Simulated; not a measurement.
# TlF: the cost of one run

Method: DFT PBE, scalar-relativistic, plane waves, PAW.

### Step 1. Starting point

The structure is tetragonal, space group P4_2/mmc (No. 131). Conventional cell: a = 4.081 Å, b = 4.081 Å, c = 5.771 Å, α = 90.00°, β = 90.00°, γ = 90.00°. Tl (site symmetry mmm) is surrounded by 4 F at 2.50 Å. Around F (site symmetry -4m2) lie 4 Tl at 2.50 Å.

Structure file:

```cif
data_structure
_symmetry_space_group_name_H-M 'P4_2/mmc'
_symmetry_Int_Tables_number 131
_cell_length_a 4.0808
_cell_length_b 4.0808
_cell_length_c 5.7712
_cell_angle_alpha 90.000
_cell_angle_beta 90.000
_cell_angle_gamma 90.000
_cell_volume 96.11
loop_
_atom_site_label
_atom_site_type_symbol
_atom_site_symmetry_multiplicity
_atom_site_Wyckoff_symbol
_atom_site_fract_x
_atom_site_fract_y
_atom_site_fract_z
_atom_site_occupancy
Tl1 Tl 2 c 0.00000 0.50000 0.00000 1
F1 F 2 f 0.50000 0.50000 0.25000 1
```

A structure generator made this guess: ordered vacancies on the anion sites of fluorite (P4_2/mmc, No. 131). Its size is a rough estimate.

### Step 2. Probe: one point on a coarse mesh

input.yaml

```yaml
crystal:
  lattice:
    - [4.08084991, 0.0, 0.0]
    - [0.0, 4.08084991, 0.0]
    - [0.0, 0.0, 5.77119329]
  atoms:
    - { symbol: Tl, position: [0.0, 0.5, 0.0] }
    - { symbol: Tl, position: [0.5, 0.0, 0.5] }
    - { symbol: F, position: [0.5, 0.5, 0.25] }
    - { symbol: F, position: [0.5, 0.5, 0.75] }
basis:
  ecutwfc: 420
kpoints:
  mp_grid: { grid: [4, 4, 4] }
hamiltonian:
  xc: pbe
scf:
  occupations: { method: gaussian, width: 0.1 }
  lower_state_search: "off"
output:
  forces: true
  stress: true
  eigenvalues: true
```

Run with:

```sh
$ dft run input.yaml --threads 1 --pin off --max-ram 2048MiB --backend cpu --events-out ev --progress --plain --runs-dir out
```

**Question.** How long does this run take on 1 thread of Arm Neoverse N1, shared host, and how much memory does it need?

About 3.9 s, with a peak of 0.33 GiB.
